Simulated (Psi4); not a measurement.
# MP2/cc-pVDZ (density fitting, density fitting for correlation, sweep point 5) run of BSiN2H5 (SMILES N[SiH]1BN1)

What is the vertical singlet–triplet gap of BSiN2H5 at MP2/cc-pVDZ (density fitting, density fitting for correlation, sweep point 5)? 

The calculation is run with Psi4 1.11.

### Step 1. Starting point

The species is BSiN2H5 (9 atoms), meant as a singlet with charge 0. SMILES: `N[SiH]1BN1`. Geometry: relaxed at PBE0-D4/def2-TZVP. This is one conformer, not always the lowest.

Bond lengths: N1–Si2 1.702 Å, Si2–B3 1.914 Å, Si2–N4 1.755 Å, B3–N4 1.389 Å, N1–H5 1.006 Å, N1–H6 1.005 Å, Si2–H7 1.482 Å, B3–H8 1.190 Å, N4–H9 1.011 Å. Some angles: N1–Si2–B3 127.2°, N1–Si2–N4 121.8°, B3–Si2–N4 44.2°, Si2–B3–N4 61.8°, Si2–N4–B3 74.0°, N1–Si2–H7 105.5°, B3–Si2–H7 127.1°, N4–Si2–H7 113.4°, Si2–N1–H5 122.6°, Si2–N1–H6 123.2°.

### Step 2. The energy at MP2/cc-pVDZ (density fitting, density fitting for correlation, sweep point 5)

Contents of bh5n2si.inp:

```
memory 1.6 GB

molecule {
  N     -0.637800     1.588100     0.218200
  Si     0.258900     0.175500     0.530500
  B     -0.233900    -1.625800     0.110200
  N      0.650500    -0.971600    -0.738400
  H     -0.221300     2.503300     0.212900
  H     -1.561800     1.577300    -0.177300
  H      1.441200     0.620900     1.305200
  H     -0.741300    -2.702400     0.114400
  H      1.134000    -1.211600    -1.592900
  symmetry c1
}

set basis cc-pVDZ
set reference rhf
set puream true
set scf_type df
set num_frozen_docc 8

energy("mp2")
```

On the command line:

```
$ psi4 bh5n2si.inp bh5n2si.out -n 1
```

bh5n2si.out:

```text
[...]
  Running in c1 symmetry.
[...]
  Nuclear repulsion =  149.962674332369971
[...]
  Multiplicity = 1
[...]
  Nalpha       = 19
  Nbeta        = 19
[...]
    Number of basis functions: 85
[...]
   @DF-RHF iter   1:  -425.31430477335937   -6.16703e-01   6.18981e-03 DIIS/ADIIS
[...]
   @DF-RHF iter  12:  -425.45098502149909   -3.75167e-12   4.78265e-09 DIIS
[...]
    Orbital Energies [Eh]
    ---------------------
    Doubly Occupied:
       1A    -68.791164     2A    -15.545217     3A    -15.537461
       4A     -7.595791     5A     -6.135296     6A     -4.243110
       7A     -4.241548     8A     -4.240947     9A     -1.154818
      10A     -1.127327    11A     -0.760216    12A     -0.672255
      13A     -0.652740    14A     -0.594297    15A     -0.527790
      16A     -0.484338    17A     -0.422806    18A     -0.412929
      19A     -0.337488
[...]
  @DF-RHF Final Energy:  -425.45098502149909
   => Energetics <=
    Nuclear Repulsion Energy =            149.9626743323699714
    One-Electron Energy =                -883.8722463668160572
    Two-Electron Energy =                 308.4585870129470209
    Total Energy =                       -425.4509850214990934
[...]
 Multipole Moments:
 ------------------------------------------------------------------------------------
     Multipole            Electronic (a.u.)      Nuclear  (a.u.)        Total (a.u.)
 ------------------------------------------------------------------------------------
 L = 1.  Multiply by 2.5417464519 to convert [e a0] to [Debye]
 Dipole X            :          0.0118941            0.0213621            0.0332562
 Dipole Y            :         -1.9261879            2.4761916            0.5500037
 Dipole Z            :          0.1287535           -0.6704448           -0.5416913
 Magnitude           :                                                    0.7726833
[...]
```

Run time: 3.9 s. Hardware: 1 thread of Intel Xeon Platinum 8488C (Sapphire Rapids), shared host; peak memory 0.28 GiB.

### Step 3. The triplet

Contents of bh5n2si.dat:

```
memory 1600 mb

molecule m {
  0 3
  N     -0.637800     1.588100     0.218200
  Si     0.258900     0.175500     0.530500
  B     -0.233900    -1.625800     0.110200
  N      0.650500    -0.971600    -0.738400
  H     -0.221300     2.503300     0.212900
  H     -1.561800     1.577300    -0.177300
  H      1.441200     0.620900     1.305200
  H     -0.741300    -2.702400     0.114400
  H      1.134000    -1.211600    -1.592900
  symmetry c1
}

set basis cc-pVDZ
set reference uhf
set puream true
set scf_type df
set num_frozen_docc 8
set maxiter 100

e, wfn = energy("mp2", return_wfn=True)
```

On the command line:

```
$ psi4 -i bh5n2si.dat -o bh5n2si.out -n 1
```

bh5n2si.out:

```text
[...]
  Running in c1 symmetry.
[...]
  Nuclear repulsion =  149.962674332369971
[...]
  Multiplicity = 3
[...]
  Nalpha       = 20
  Nbeta        = 18
[...]
    Number of basis functions: 85
[...]
   @DF-UHF iter   1:  -425.13486288538144   -4.37261e-01   6.38825e-03 ADIIS/DIIS
[...]
   @DF-UHF iter  19:  -425.29581560302989   -4.60432e-12   8.11350e-09 DIIS
[...]
   @S^2 Observed:                2.014642025E+00
[...]
    Orbital Energies [Eh]
    ---------------------
    Alpha Occupied:
       1A    -68.854795     2A    -15.566546     3A    -15.524500
       4A     -7.587698     5A     -6.195270     6A     -4.307140
       7A     -4.300432     8A     -4.299568     9A     -1.174365
      10A     -1.149728    11A     -0.795215    12A     -0.695583
      13A     -0.677544    14A     -0.602359    15A     -0.560616
      16A     -0.499150    17A     -0.461208    18A     -0.454669
      19A     -0.405233    20A     -0.177700
    Alpha Virtual:
      21A      0.135606    22A      0.169628    23A      0.195457
      24A      0.227678    25A      0.245198    26A      0.255293
[...]
  @DF-UHF Final Energy:  -425.29581560302989
   => Energetics <=
    Nuclear Repulsion Energy =            149.9626743323699714
    One-Electron Energy =                -882.9486418961766958
    Two-Electron Energy =                 307.6901519607768591
    Total Energy =                       -425.2958156030298937
  UHF NO Occupations:
  HONO-2 :   18  A 1.9967688
  HONO-1 :   19  A 1.0000000
  HONO-0 :   20  A 1.0000000
  LUNO+0 :   21  A 0.0032312
  LUNO+1 :   22  A 0.0021853
[...]
 Multipole Moments:
 ------------------------------------------------------------------------------------
     Multipole            Electronic (a.u.)      Nuclear  (a.u.)        Total (a.u.)
 ------------------------------------------------------------------------------------
 L = 1.  Multiply by 2.5417464519 to convert [e a0] to [Debye]
 Dipole X            :          0.0435813            0.0213621            0.0649434
 Dipole Y            :         -1.1246124            2.4761916            1.3515792
 Dipole Z            :          0.4895269           -0.6704448           -0.1809179
 Magnitude           :                                                    1.3651795
[...]
```

It took 5.7 s on 1 thread of Intel Xeon Platinum 8488C (Sapphire Rapids), shared host; peak memory 0.28 GiB.

### Step 4. Results

At MP2/cc-pVDZ (density fitting, density fitting for correlation, sweep point 5), 8 core orbitals frozen:

```
                                                           quantity          value
                                              singlet: total energy  -425.96592 Eh
                       singlet: HOMO energy (Hartree–Fock orbitals)       -9.18 eV
                       singlet: LUMO energy (Hartree–Fock orbitals)        3.78 eV
                     singlet: HOMO–LUMO gap (Hartree–Fock orbitals)       12.96 eV
               singlet: correlation energy (8 core orbitals frozen)     -514.9 mEh
                                              triplet: total energy  -425.79428 Eh
triplet: HOMO energy (Hartree–Fock orbitals) (highest over α and β)       -4.84 eV
 triplet: LUMO energy (Hartree–Fock orbitals) (lowest over α and β)       -0.08 eV
               triplet: correlation energy (8 core orbitals frozen)     -498.5 mEh
                         triplet: ⟨S²⟩ of the reference determinant          2.015
                   vertical energy of the triplet above the singlet       4.670 eV
```

At this shape the triplet lies 4.67 eV (108 kcal/mol) above the singlet.
